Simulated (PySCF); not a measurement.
# WO4 (-2): NMR shieldings

Aim: compute the NMR shieldings of WO4 (-2) (`[O]=[W-2](=[O])(=[O])=[O]`).

Computed with PySCF 2.14.0 and routines of our own; the level stands in each step. Atoms count from 0.

4 further runs of the same task are left out: 4 for a known fault of the program.

## Step 1: The starting structure

5 atoms, charge -2, multiplicity 1; geometry from: GFN2-xTB.

## Step 2: Geometry optimisation at PBE0-D3(BJ)/def2-SVP

Job settings and geometry (Å):

```
{"job": {"xc": "PBE0", "basis": "def2-SVP", "d3": "d3bj", "grid": 1, "maxiter": 30, "shake": 0.03, "kind": "geom"}, "charge": -2, "multiplicity": 1}
W      0.061180    -0.077340     0.012670
O     -0.005780    -0.032260     1.797030
O      1.635900     0.004660    -0.637250
O     -0.757650     1.482830    -0.591630
O     -0.858800    -1.488370    -0.642950
```

Command:

```sh
> OMP_NUM_THREADS=1 python heavy_run.py task.json out
```

One launch serves the whole session: the jobs run in the order shown.

Standard output:

```text
step   0  E = -367.55057612  max force = 0.115314
step   1  E = -367.56081642  max force = 0.050146
step   2  E = -367.56326440  max force = 0.009945
step   3  E = -367.56347551  max force = 0.005744
step   4  E = -367.56355658  max force = 0.001050
step   5  E = -367.56355810  max force = 0.000599
step   6  E = -367.56356047  max force = 0.000197
optimisation converged
```

It took 43 s on 1 thread of Intel Xeon Platinum 8259CL at 2.50GHz, shared host; peak memory 0.35 GiB.

The steps of the relaxation:

```csv
step,energy from step 0 (eV),largest force component (eV/Å)
0,0.0000,5.9297
1,-0.2787,2.5786
2,-0.3453,0.5114
3,-0.3510,0.2954
4,-0.3532,0.0540
5,-0.3533,0.0308
6,-0.3533,0.0101
```

Distances of close pairs at the start and the end, largest changes first:

```
 bond  before (Å)  after (Å)  change (Å)
W0–O2       1.706      1.792      +0.086
W0–O3       1.863      1.792      -0.071
W0–O4       1.808      1.792      -0.016
W0–O1       1.786      1.792      +0.005
```

The next job starts from the end point, and lists it.

```csv
at the end point,value
point group (found at 0.08 Å tolerance),Td
"rotational constants (GHz, main isotopes)","3.692, 3.690, 3.689"
```

## Step 3: NMR shieldings: PBE0/pcSseg-1 W:us-x2c-TZVPall-2c, spin–orbit

Job settings and geometry (Å):

```
{"job": {"xc": "PBE0", "basis": {"default": "pcSseg-1", "W": "us-x2c-TZVPall-2c"}, "rel": "so", "kind": "hnmr"}, "charge": -2, "multiplicity": 1}
W      0.014572    -0.022074    -0.012483
O      0.030927    -0.038285     1.778952
O      1.698357    -0.043753    -0.624295
O     -0.811339     1.460226    -0.589115
O     -0.857667    -1.466593    -0.615189
```

With the program's defaults for keys left out, this is: PBE0/pcSseg-1 W:us-x2c-TZVPall-2c GIAO NMR shielding, X2C with spin-orbit coupling, screened-nuclear two-electron part, Gaussian nuclei, gas phase.

Standard output:

```text
spin-free SCF
coarse grid: 29656 points
cycle   1  E = -16442.6234199101  dE =  4.975e-01  |g| = 3.202e+00  |ddm| = 3.014e+00
cycle   2  E = -16431.3062150863  dE =  1.132e+01  |g| = 8.835e+00  |ddm| = 7.736e+00
cycle   3  E = -16444.2198119261  dE = -1.291e+01  |g| = 8.602e-01  |ddm| = 6.024e+00
cycle   4  E = -16444.3188900963  dE = -9.908e-02  |g| = 4.662e-01  |ddm| = 8.652e-01
cycle   5  E = -16444.3484765990  dE = -2.959e-02  |g| = 1.053e-01  |ddm| = 3.033e-01
cycle   6  E = -16444.3505234942  dE = -2.047e-03  |g| = 2.133e-02  |ddm| = 6.551e-02
cycle   7  E = -16444.3504113770  dE =  1.121e-04  |g| = 3.113e-02  |ddm| = 2.664e-02
cycle   8  E = -16444.3505974914  dE = -1.861e-04  |g| = 1.215e-03  |ddm| = 1.762e-02
cycle   9  E = -16444.3505977109  dE = -2.195e-07  |g| = 3.109e-04  |ddm| = 8.095e-04
final grid: 60424 points
cycle  10  E = -16444.3375173352  dE = -1.319e-05  |g| = 1.097e-03  |ddm| = 1.446e-03
cycle  11  E = -16444.3375165601  dE =  7.751e-07  |g| = 2.395e-03  |ddm| = 1.767e-03
cycle  12  E = -16444.3375174546  dE = -8.946e-07  |g| = 2.400e-04  |ddm| = 1.403e-03
cycle  13  E = -16444.3375174637  dE = -9.091e-09  |g| = 5.701e-05  |ddm| = 1.397e-04
converged SCF energy = -16444.3375174637
two-component SCF
cycle   1  E = -16437.0319083050  dE = -1.644e+04  |FDS-SDF| = 3.176e+02
cycle   2  E = -16456.2160042307  dE = -1.918e+01  |FDS-SDF| = 1.358e+00
cycle   3  E = -16456.2195394959  dE = -3.535e-03  |FDS-SDF| = 6.454e-02
cycle   4  E = -16456.2195579743  dE = -1.848e-05  |FDS-SDF| = 4.277e-02
cycle   5  E = -16456.2196204879  dE = -6.251e-05  |FDS-SDF| = 2.343e-02
cycle   6  E = -16456.2197029182  dE = -8.243e-05  |FDS-SDF| = 4.382e-03
cycle   7  E = -16456.2197082421  dE = -5.324e-06  |FDS-SDF| = 1.254e-03
cycle   8  E = -16456.2197091485  dE = -9.064e-07  |FDS-SDF| = 4.814e-04
cycle   9  E = -16456.2197092305  dE = -8.198e-08  |FDS-SDF| = 8.287e-05
cycle  10  E = -16456.2197092339  dE = -3.416e-09  |FDS-SDF| = 5.057e-05
converged, E = -16456.2197092339

Field gradients (au) and densities at the nuclei (bohr^-3)
atom        Vxx        Vyy        Vzz        centre      nuclear mean
  0 W      0.0003     0.0111    -0.0115    1389586.236    1313578.156
  1 O     -0.0649    -0.0654     0.1302        282.659        282.658
  2 O     -0.0653    -0.0655     0.1308        282.659        282.658
  3 O     -0.0648    -0.0658     0.1306        282.658        282.658
  4 O     -0.0649    -0.0652     0.1301        282.658        282.658
without picture change
  0 W                           -0.0130                   3599878.030

Core orbital energies (eV)
atom   shell        mean    spread
  0 W  1s       -69392.042   0.000
  0 W  2s       -12002.345   0.000
  0 W  3s        -2772.331   0.000
  0 W  4s         -571.904   0.000
  0 W  5s          -73.120   0.000
  0 W  2p1/2    -11471.150   0.000
  0 W  2p3/2    -10122.180   0.000
  0 W  3p1/2     -2536.221   0.000
  0 W  3p3/2     -2242.780   0.000
  0 W  4p1/2      -473.630   0.000
  0 W  4p3/2      -405.413   0.000
  0 W  5p1/2       -43.382   0.000
  0 W  5p3/2       -33.615   0.001
  0 W  3d3/2     -1846.813   0.000
  0 W  3d5/2     -1783.325   0.001
  0 W  4d3/2      -244.006   0.000
  0 W  4d5/2      -231.295   0.006
  0 W  4f5/2       -27.972   0.007
  0 W  4f7/2       -25.776   0.017

vertical triplet (scalar unrestricted SCF): 4.851 eV

Shielding tensors (ppm)
atom      isotropic    diamagn.    paramagn.     s11        s22        s33       span
  0 W      4460.93     7776.33    -3315.40    4456.80    4460.61    4465.38       8.59
  1 O      -179.67      401.35     -581.01    -296.32    -295.86      53.18     349.49
  2 O      -179.65      401.34     -580.99    -296.18    -295.90      53.12     349.30
  3 O      -179.56      401.35     -580.90    -296.14    -295.73      53.21     349.35
  4 O      -179.62      401.34     -580.96    -296.11    -295.95      53.21     349.31
```

Run time: 3.2 min. Hardware: 1 thread of Intel Xeon Platinum 8259CL at 2.50GHz, shared host; peak memory 1.1 GiB.

Key values:

```
                       quantity        value
energy from spin-orbit coupling  -11.8822 Eh
```

## Step 4: NMR shieldings: PBE0/pcSseg-1 W:us-x2c-TZVPall-2c, spin-free

Job settings and geometry (Å):

```
{"job": {"xc": "PBE0", "basis": {"default": "pcSseg-1", "W": "us-x2c-TZVPall-2c"}, "rel": "sf", "kind": "hnmr"}, "charge": -2, "multiplicity": 1}
W      0.014572    -0.022074    -0.012483
O      0.030927    -0.038285     1.778952
O      1.698357    -0.043753    -0.624295
O     -0.811339     1.460226    -0.589115
O     -0.857667    -1.466593    -0.615189
```

Method: PBE0/pcSseg-1 W:us-x2c-TZVPall-2c GIAO NMR shielding, spin-free X2C, Gaussian nuclei, gas phase.

Standard output:

```text
spin-free SCF
coarse grid: 29656 points
cycle   1  E = -16442.6234199101  dE =  4.975e-01  |g| = 3.202e+00  |ddm| = 3.014e+00
cycle   2  E = -16431.3062150863  dE =  1.132e+01  |g| = 8.835e+00  |ddm| = 7.736e+00
cycle   3  E = -16444.2198119261  dE = -1.291e+01  |g| = 8.602e-01  |ddm| = 6.024e+00
cycle   4  E = -16444.3188900963  dE = -9.908e-02  |g| = 4.662e-01  |ddm| = 8.652e-01
cycle   5  E = -16444.3484765990  dE = -2.959e-02  |g| = 1.053e-01  |ddm| = 3.033e-01
cycle   6  E = -16444.3505234942  dE = -2.047e-03  |g| = 2.133e-02  |ddm| = 6.551e-02
cycle   7  E = -16444.3504113770  dE =  1.121e-04  |g| = 3.113e-02  |ddm| = 2.664e-02
cycle   8  E = -16444.3505974914  dE = -1.861e-04  |g| = 1.215e-03  |ddm| = 1.762e-02
cycle   9  E = -16444.3505977109  dE = -2.195e-07  |g| = 3.109e-04  |ddm| = 8.095e-04
final grid: 60424 points
cycle  10  E = -16444.3375173352  dE = -1.319e-05  |g| = 1.097e-03  |ddm| = 1.446e-03
cycle  11  E = -16444.3375165601  dE =  7.751e-07  |g| = 2.395e-03  |ddm| = 1.767e-03
cycle  12  E = -16444.3375174546  dE = -8.946e-07  |g| = 2.400e-04  |ddm| = 1.403e-03
cycle  13  E = -16444.3375174637  dE = -9.091e-09  |g| = 5.701e-05  |ddm| = 1.397e-04
converged SCF energy = -16444.3375174637
check of the scalar solution
cycle   1  E = -16444.3375174637  dE = -1.644e+04  |FDS-SDF| = 5.701e-05
cycle   2  E = -16444.3375174633  dE =  3.420e-10  |FDS-SDF| = 7.297e-05
converged, E = -16444.3375174633

Field gradients (au) and densities at the nuclei (bohr^-3)
atom        Vxx        Vyy        Vzz        centre      nuclear mean
  0 W      0.0003     0.0108    -0.0111    1382928.948    1307020.458
  1 O     -0.0593    -0.0598     0.1190        282.658        282.657
  2 O     -0.0597    -0.0599     0.1196        282.658        282.657
  3 O     -0.0592    -0.0602     0.1194        282.657        282.657
  4 O     -0.0593    -0.0596     0.1189        282.658        282.657
without picture change
  0 W                           -0.0133                   3600375.134

Core orbital energies (eV)
atom   shell        mean    spread
  0 W  1s       -69405.316   0.000
  0 W  2s       -12005.493   0.000
  0 W  3s        -2773.334   0.000
  0 W  4s         -572.201   0.000
  0 W  5s          -73.184   0.000
  0 W  2p       -10532.919   0.000
  0 W  3p        -2332.940   0.000
  0 W  4p         -426.328   0.000
  0 W  5p          -36.577   0.001
  0 W  3d        -1809.091   0.000
  0 W  4d         -236.469   0.007
  0 W  4f          -26.826   0.032

Shielding tensors (ppm)
atom      isotropic    diamagn.    paramagn.     s11        s22        s33       span
  0 W      1034.11     8899.38    -7865.27    1030.55    1033.78    1038.01       7.46
  1 O      -174.15      401.17     -575.32    -278.17    -277.70      33.42     311.59
  2 O      -174.16      401.16     -575.31    -278.05    -277.78      33.36     311.41
  3 O      -174.04      401.17     -575.21    -277.99    -277.58      33.43     311.42
  4 O      -174.10      401.16     -575.26    -277.95    -277.79      33.44     311.39
```

Run time: 50 s. Hardware: 1 thread of Intel Xeon Platinum 8259CL at 2.50GHz, shared host; peak memory 1 GiB.

## Step 5: Shieldings side by side

```csv
run,W0,O4,O1,O3,O2,time
"step 3, PBE0/pcSseg-1 W:us-x2c-TZVPall-2c, spin–orbit",4460.9,-179.6,-179.7,-179.6,-179.7,3.2 min
"step 4, PBE0/pcSseg-1 W:us-x2c-TZVPall-2c, spin-free",1034.1,-174.1,-174.2,-174.0,-174.2,50 s
```

## Step 6: Outcome

| quantity | value |
| --- | --- |
| point group | Td |
| rotational constants (main isotopes) | 3.69, 3.69, 3.69 GHz |
| energy from spin-orbit coupling (step 3, PBE0/pcSseg-1 W:us-x2c-TZVPall-2c, spin–orbit) | -11.8822 Eh |
| shieldings (step 3, PBE0/pcSseg-1 W:us-x2c-TZVPall-2c, spin–orbit) | W0 4460.9, O1 -179.7, O2 -179.7, O3 -179.6, O4 -179.6 ppm |
| shieldings (step 4, PBE0/pcSseg-1 W:us-x2c-TZVPall-2c, spin-free) | W0 1034.1, O1 -174.2, O2 -174.2, O3 -174.0, O4 -174.1 ppm |

What this shows: The start was shaken at random, so part of the energy gained undoes that. The optimisation took 6 steps and gained 0.353 eV; among the close pairs (by a distance rule), W0–O2 changed most, from 1.706 to 1.792 Å. In steps 3, 4 the highest level lies above zero, so the outer electrons are held by the basis. A contracted two-component basis is stiff near heavy nuclei, so the absolute shieldings of the heavy atoms from it are rough. W0 moves most between the runs, by 3427 ppm; the labels say what changes from run to run.
